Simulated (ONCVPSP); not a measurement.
# Cu: generating and testing an ONCV potential

Do these settings give a usable potential? It is generated, then checked for transferability, scattering, ghosts and hardness.

The numbers are computed with ONCVPSP 4.0.1.1 (patched build) (PBEsol, scalar-relativistic, spin-unpolarised reference atom).

### 1 The design

The settings as typed:

```
element                 : copper (Cu, Z = 29)
type                    : optimised norm-conserving Vanderbilt (ONCV)
frozen core             : [Ne]
valence charge          : 19
reference configuration : 3s2 3p6 3d10 4s1
partial waves           : 3s+4s: rc 1.00 bohr, ncon 3, nbas 6, qcut 10.2 1/bohr, 2 projectors; 3p: rc 0.75 bohr, ncon 4, nbas 8, qcut 9.1 1/bohr, 1 projector; 3d: rc 1.35 bohr, ncon 3, nbas 8, qcut 11 1/bohr, 3 projectors, debl 2.7 Ha; f scattering state at 0.44 Ha: rc 1.05 bohr, ncon 4, nbas 8, qcut 9.1 1/bohr, 1 projector
local potential         : polynomial inside 0.60 bohr (lpopt 5, dvloc0 3 Ha)
core correction         : not asked for
```

### 2 The generation run

Cu.dat reads:

```
# ATOM AND REFERENCE CONFIGURATION
# atsym  z   nc   nv     iexc    psfile
  Cu 29.00    3    4  -116133      upf
#
#   n    l    f
    1    0    2.00
    2    0    2.00
    2    1    6.00
    3    0    2.00
    3    1    6.00
    3    2   10.00
    4    0    1.00
#
# PSEUDOPOTENTIAL AND OPTIMIZATION
# lmax
    3
#
#   l,   rc,      ep,       ncon, nbas, qcut
    0    1.00    0.00    3    6   10.20
    1    0.75    0.00    4    8    9.10
    2    1.35    0.00    3    8   11.00
    3    1.05    0.44    4    8    9.10
#
# LOCAL POTENTIAL
# lloc, lpopt,  rc(5),   dvloc0
    4    5    0.60    3.00
#
# VANDERBILT-KLEINMAN-BYLANDER PROJECTORs
# l, nproj, debl
    0    2    0.50
    1    1    0.30
    2    3    2.70
    3    1    1.90
#
# MODEL CORE CHARGE
# icmod, fcfact, rcfact
    0    0.00    0.00
#
# LOG DERIVATIVE ANALYSIS
# epsh1, epsh2, depsh
   -6.00    5.00    0.04
#
# OUTPUT GRID
# rlmax, drl
    6.00    0.01
#
# TEST CONFIGURATIONS
# ncnf
    4
# nvcnf
#   n    l    f
    4
    3    0    2.00
    3    1    6.00
    3    2   10.00
    4    0    0.00
#
    4
    3    0    2.00
    3    1    6.00
    3    2    9.00
    4    0    0.00
#
    4
    3    0    2.00
    3    1    6.00
    3    2    8.00
    4    0    0.00
#
    5
    3    0    2.00
    3    1    6.00
    3    2    9.00
    4    0    1.00
    4    1    1.00
#
```

Run with:

```bash
$ oncvpsp.x < Cu.dat > Cu.out
```

What the program wrote to Cu.out (without the consistency checks and plot data):

```text
ONCVPSP  (Optimized Norm-Conservinng Vanderbilt PSeudopotential)
scalar-relativistic version 4.0.1.1, modified

#   n    l    f        energy (Ha)
    1    0    2.00    -3.2497347E+02
    2    0    2.00    -3.9007500E+01
    2    1    6.00    -3.3677990E+01
    3    0    2.00    -4.2042910E+00
    3    1    6.00    -2.6459231E+00
    3    2   10.00    -1.8594224E-01
    4    0    1.00    -1.6936025E-01

Reference configufation results
  iterations    41
  all-electron total energy (Ha)   -1.65349048D+03

Begin loop to  construct optimized pseudo wave functions
and semi-local pseudopoentials for all angular momenta

Calculating optimized projector #   1

 for l=   0

    Fraction of norm inside rc  0.863094
    Optimizing pswf for qcut=  10.19 a_B^-1,  ecut=  51.93 Ha
    Residual kinetic energy error=  7.84D-05 Ha

    Energy error per electron        Cutoff
         Ha          eV             Ha
         0.01000     0.27211       32.66
         0.00100     0.02721       42.39
         0.00010     0.00272       51.17

Calculating optimized projector #   2

 for l=   0

    Fraction of norm inside rc  0.022817
    Optimizing pswf for qcut=  10.19 a_B^-1,  ecut=  51.93 Ha
    Residual kinetic energy error=  1.64D-05 Ha

    Energy error per electron        Cutoff
         Ha          eV             Ha
         0.01000     0.27211       10.08
         0.00100     0.02721       34.68
         0.00010     0.00272       45.20
         0.00001     0.00027       54.78

Calculating optimized projector #   1

 for l=   1

    Fraction of norm inside rc  0.560681
    Optimizing pswf for qcut=   9.13 a_B^-1,  ecut=  41.66 Ha
    Residual kinetic energy error=  1.74D-03 Ha

    Energy error per electron        Cutoff
         Ha          eV             Ha
         0.01000     0.27211       33.61
         0.00100     0.02721       63.69
         0.00010     0.00272      322.36
         0.00001     0.00027      381.44

   Wellstate for l =  2  n =  5
     eigenvalue =   2.5141
     asymptotic potential =   3.0141
     half-point radius =  3.1800

   Wellstate for l =  2  n =  6
     eigenvalue =   5.2141
     asymptotic potential =   5.7141
     half-point radius =  2.9525

Calculating optimized projector #   1

 for l=   2

    Fraction of norm inside rc  0.767301
    Optimizing pswf for qcut=  10.99 a_B^-1,  ecut=  60.43 Ha
    Residual kinetic energy error=  1.89D-05 Ha

    Energy error per electron        Cutoff
         Ha          eV             Ha
         0.01000     0.27211       42.24
         0.00100     0.02721       49.55
         0.00010     0.00272       55.31
         0.00001     0.00027      143.98

Calculating optimized projector #   2

 for l=   2

    Fraction of norm inside rc  0.087749
    Optimizing pswf for qcut=  10.99 a_B^-1,  ecut=  60.43 Ha
    Residual kinetic energy error=  3.20D-05 Ha

    Energy error per electron        Cutoff
         Ha          eV             Ha
         0.01000     0.27211       42.16
         0.00100     0.02721       50.67
         0.00010     0.00272       57.24
         0.00001     0.00027       96.07

Calculating optimized projector #   3

 for l=   2

    Fraction of norm inside rc  0.106776
    Optimizing pswf for qcut=  10.99 a_B^-1,  ecut=  60.43 Ha
    Residual kinetic energy error=  1.90D-04 Ha

    Energy error per electron        Cutoff
         Ha          eV             Ha
         0.01000     0.27211       47.00
         0.00100     0.02721       55.44
         0.00010     0.00272       64.11
         0.00001     0.00027      116.07

   Wellstate for l =  3  n =  4
     eigenvalue =   0.4400
     asymptotic potential =   0.9400
     half-point radius =  7.8979

Calculating optimized projector #   1

 for l=   3

    Fraction of norm inside rc  0.000060
    Optimizing pswf for qcut=   9.12 a_B^-1,  ecut=  41.56 Ha
    Residual kinetic energy error=  3.83D-07 Ha

    Energy error per electron        Cutoff
         Ha          eV             Ha
         0.01000     0.27211        1.04
         0.00100     0.02721        2.20
         0.00010     0.00272        7.17
         0.00001     0.00027       19.97

Construct Vanderbilt / Kleinmman-Bylander projectors

B matrix Hermiticity error, ll=   0
   1   2    4.3954E-04

  Orthonormal projector coefficients  2.6261E+01  3.7616E+00

B matrix Hermiticity error, ll=   2
   1   2   -2.7885E-04
   1   3    4.0292E-04
   2   3    1.5494E-04

  Orthonormal projector coefficients  4.8354E+01 -5.1878E+00 -4.2118E+00

Pseudoatom total energy -191.073890

Diagnostic tests using Vanderbilt-Kleinman-Bylander pseudopotentials
  1 or more projectors used as specified by nproj input data

   l    rcore       rmatch      e in        delta e   norm test  slope test

   0   1.0029254   1.0333764  -4.2042910   0.0000547   1.0002406   1.0002616
   0   1.0029254   1.0333764  -0.1693602   0.0000081   1.0000864   1.0000802

   1   0.7526024   0.7754530  -2.6459231  -0.0001077   0.9999948   1.0000722

   2   1.3525947   1.3936624  -0.1859422  -0.0000558   1.0000922   1.0000170
   2   1.3525947   1.3936624   2.5140578  -0.0001169   1.0003207   1.0003207
   2   1.3525947   1.3936624   5.2140578  -0.0000105   1.0002647   1.0002647

   3   1.0520890   1.0840327   0.4400000   0.0001246   1.0000044   1.0000044

 Testing for bound ghosts
   n   l    E NL Schr. Eq   E Basis Diag.   E Cutoff

   1   0       -4.204236       -4.204247    126.70
   2   0       -0.169352        0.270068    126.70

   2   1       -2.646031       -2.636846    391.36

   3   2       -0.185998       -0.180863    242.31

 Testing for highly-localized positive-energy ghosts
       l    <radius>/rc     E Basis Diag.   E Cutoff

       0        0.837654       17.162834    126.70  WARNING - GHOST(+)

       2        0.719777       92.158598    242.31  WARNING - GHOST(+)

Test configuration 0

   n   l     f        eae           eps        diff
   1   0  2.0000 -324.97347039
   2   0  2.0000  -39.00749990
   2   1  6.0000  -33.67798976
   3   0  2.0000   -4.20429104   -4.20423631    5.47D-05
   3   1  6.0000   -2.64592314   -2.64603089   -1.08D-04
   3   2 10.0000   -0.18594224   -0.18599800   -5.58D-05
   4   0  1.0000   -0.16936025   -0.16935215    8.10D-06

    Total energies and differences
      AE_ref= -1.65349048D+03  AE_tst= -1.65349048D+03  dif=  0.00D+00
      PS_ref= -1.91073890D+02  PS_tst= -1.91073890D+02  dif=  0.00D+00
      PSP excitation error=  0.00D+00

Test configuration 1

   n   l     f        eae           eps        diff
   1   0  2.0000 -325.28907822
   2   0  2.0000  -39.31314948
   2   1  6.0000  -33.98450218
   3   0  2.0000   -4.51954537   -4.51897587    5.69D-04
   3   1  6.0000   -2.96243084   -2.96190220    5.29D-04
   3   2 10.0000   -0.50135177   -0.50168014   -3.28D-04

    Total energies and differences
      AE_ref= -1.65349048D+03  AE_tst= -1.65319260D+03  dif=  2.98D-01
      PS_ref= -1.91073890D+02  PS_tst= -1.90776230D+02  dif=  2.98D-01
      PSP excitation error=  2.18D-04

Test configuration 2

   n   l     f        eae           eps        diff
   1   0  2.0000 -325.91458699
   2   0  2.0000  -39.95090070
   2   1  6.0000  -34.62084051
   3   0  2.0000   -5.14282741   -5.14224033    5.87D-04
   3   1  6.0000   -3.58067272   -3.58049406    1.79D-04
   3   2  9.0000   -1.08797326   -1.08734729    6.26D-04

    Total energies and differences
      AE_ref= -1.65349048D+03  AE_tst= -1.65240935D+03  dif=  1.08D+00
      PS_ref= -1.91073890D+02  PS_tst= -1.89992804D+02  dif=  1.08D+00
      PSP excitation error=  4.74D-05

Test configuration 3

psatom: WARNING lschvkbb convergence error n,l,iter=   3   2   3
ea(ii),et,emin,emax -1.859980E-01 -2.045978E-01 -2.045978E-01 -2.045978E-01
run_config: WARNING for fully non-local PS atom, stg. 1
 WARNING no output for configuration 4

Test configuration 4

   n   l     f        eae           eps        diff
   1   0  2.0000 -325.24255303
   2   0  2.0000  -39.29375499
   2   1  6.0000  -33.96235990
   3   0  2.0000   -4.47626538   -4.47464428    1.62D-03
   3   1  6.0000   -2.91337700   -2.91243019    9.47D-04
   3   2  9.0000   -0.42641368   -0.42413355    2.28D-03
   4   0  1.0000   -0.26285469   -0.26276779    8.69D-05
   4   1  1.0000   -0.07730706   -0.07756384   -2.57D-04

    Total energies and differences
      AE_ref= -1.65349048D+03  AE_tst= -1.65323819D+03  dif=  2.52D-01
      PS_ref= -1.91073890D+02  PS_tst= -1.90822688D+02  dif=  2.51D-01
      PSP excitation error=  1.08D-03
```

Run time: 3.9 s. Hardware: 1 thread of AMD EPYC 9R45, shared host.

Partial waves on a coarse radial grid (AE all-electron, PS pseudo):

| r (bohr) | 3p AE | 3p PS |
| --- | --- | --- |
| 0.068 | -0.4675 | 0.0406 |
| 0.135 | -0.6475 | 0.1521 |
| 0.202 | -0.3824 | 0.3186 |
| 0.270 | 0.0682 | 0.5233 |
| 0.338 | 0.5082 | 0.7367 |
| 0.405 | 0.8476 | 0.9266 |
| 0.473 | 1.0768 | 1.0805 |
| 0.540 | 1.1996 | 1.1852 |
| 0.608 | 1.2427 | 1.2353 |
| 0.675 | 1.2270 | 1.2261 |
| 0.742 | 1.1736 | 1.1736 |
| 0.810 | 1.0958 | 1.0958 |
| 0.878 | 1.0059 | 1.0059 |
| 0.945 | 0.9129 | 0.9129 |
| 1.013 | 0.8192 | 0.8192 |
| 1.080 | 0.7308 | 0.7308 |
| 1.148 | 0.6469 | 0.6469 |
| 1.215 | 0.5709 | 0.5709 |
| 1.283 | 0.5009 | 0.5009 |
| 1.350 | 0.4390 | 0.4390 |
| 1.418 | 0.3829 | 0.3829 |
| 1.485 | 0.3340 | 0.3340 |
| 1.553 | 0.2901 | 0.2901 |
| 1.620 | 0.2522 | 0.2522 |
| 1.688 | 0.2184 | 0.2184 |
| 1.755 | 0.1894 | 0.1893 |

### 3 The configuration tests of the same run

1 test gave no usable energy difference (3s2 3p6 3d8 4s0).

Excitation and ionisation energies from 3s2 3p6 3d10 4s1, with the error of the potential.

```csv
valence configuration,charge,ΔE all-electron (eV),error AE − PS (meV)
3s2 3p6 3d10 4s0,+1,8.106,+5.9
3s2 3p6 3d9 4s0,+2,29.419,+1.3
3s2 3p6 3d9 4s1 4p1,0,6.865,+29
```

### 4 Does it scatter like the atom?

Taken from the files of the generation run. The phase is arctan(r·R′/R) of the radial function R, unwrapped, with energies in Ha. A pole is an energy at which the radial function vanishes at the test radius. The pseudo phase is shifted by a multiple of π to meet the all-electron one at the reference energy. Levels narrower than the energy grid can be missing from the poles. The last column is the largest difference on the grid between −0.5 and +0.5 Ha.

| channel | radius (bohr) | reference (Ha) | poles AE | poles PS | window around the reference with phases within 0.05 rad (Ha) | largest difference near zero (rad) |
| --- | --- | --- | --- | --- | --- | --- |
| s | 1.01 | -0.17 | -2.19 | -2.19 | the whole range | 0.000 |
| p | 0.76 | -2.65 | none | 4.73 | the whole range | 0.003 |
| d | 1.37 | -0.19 | 0.51 | 0.51 | the whole range | 0.000 |
| f | 1.06 | 0.44 | none | none | the whole range | 0.000 |

Phases (rad) along the scan:

| E (Ha) | p AE | p PS | d AE | d PS |
| --- | --- | --- | --- | --- |
| -5.96 | -0.079 | -0.090 | 1.309 | 1.309 |
| -5.40 | -0.292 | -0.301 | 1.292 | 1.292 |
| -4.84 | -0.495 | -0.501 | 1.272 | 1.272 |
| -4.28 | -0.675 | -0.678 | 1.247 | 1.247 |
| -3.72 | -0.827 | -0.828 | 1.215 | 1.215 |
| -3.16 | -0.951 | -0.951 | 1.171 | 1.171 |
| -2.60 | -1.052 | -1.052 | 1.107 | 1.107 |
| -2.04 | -1.135 | -1.135 | 1.002 | 1.002 |
| -1.48 | -1.203 | -1.204 | 0.791 | 0.791 |
| -0.92 | -1.260 | -1.262 | 0.211 | 0.211 |
| -0.36 | -1.309 | -1.311 | -0.904 | -0.904 |
| 0.20 | -1.350 | -1.353 | -1.430 | -1.430 |
| 0.76 | -1.386 | -1.390 | -1.654 | -1.654 |
| 1.32 | -1.418 | -1.423 | -1.809 | -1.809 |
| 1.88 | -1.446 | -1.452 | -1.971 | -1.971 |
| 2.44 | -1.472 | -1.479 | -2.201 | -2.202 |
| 3.00 | -1.495 | -1.504 | -2.613 | -2.613 |
| 3.56 | -1.516 | -1.526 | -3.287 | -3.288 |
| 4.12 | -1.536 | -1.548 | -3.871 | -3.871 |
| 4.68 | -1.555 | -1.569 | -4.183 | -4.183 |

### 5 Plane-wave cutoff and ghosts

From the same output: the cutoffs (Ha) at which the residual kinetic energy of the hardest occupied pseudo-wave falls to 1 and 0.1 mHa per electron are 64 Ha and 322 Ha.

The program's own ghost test: no bound ghost flagged; GHOST(+) flagged for s at 467.0 eV, d at 2507.8 eV.

Cutoff (Ha) at which the first wave of each channel reaches a given error (Ha per electron):

| error | s | p | d | f |
| --- | --- | --- | --- | --- |
| 1.0e-02 | 32.7 | 33.6 | 42.2 | 1.0 |
| 3.2e-03 | 37.8 | 38.5 | 46.1 | 1.5 |
| 1.0e-03 | 42.4 | 63.7 | 49.5 | 2.2 |
| 3.2e-04 | 46.4 | 195.3 | 52.4 | 3.9 |
| 1.0e-04 | 51.2 | 322.4 | 55.3 | 7.2 |
| 3.2e-05 | 95.4 | 355.7 | 58.8 | 12.6 |

### 6 What came out

| quantity | value |
| --- | --- |
| cutoffs for 1 and 0.1 mHa per electron, occupied waves | 64 Ha and 322 Ha |
| bound ghosts | none found |
| GHOST(+) flags | s at 467 eV, d at 2508 eV |
| largest test error (AE − PS) | +29 meV, for 3s2 3p6 3d9 4s1 4p1 (1 test unsolved) |
| largest phase difference near zero energy, channels read | 0.003 rad |

By total energies transferability is fair where solved: the largest error is 29 meV on 6.9 eV, for 3s2 3p6 3d9 4s1 4p1. Of the tests 1 gave no usable energy difference, which is a warning in itself. It counts as hard, with 64 Ha needed at the looser tolerance. The tighter tolerance needs 322 Ha, and converged work needs a cutoff nearer that. At the looser tolerance the 3p wave is the slowest; 3d needs 50 Ha. It is free of bound ghosts as far as tested. Near zero energy the phases of the channels with partial waves agree within 0.003 rad. The program also flags highly localised states, GHOST(+) (s, d).
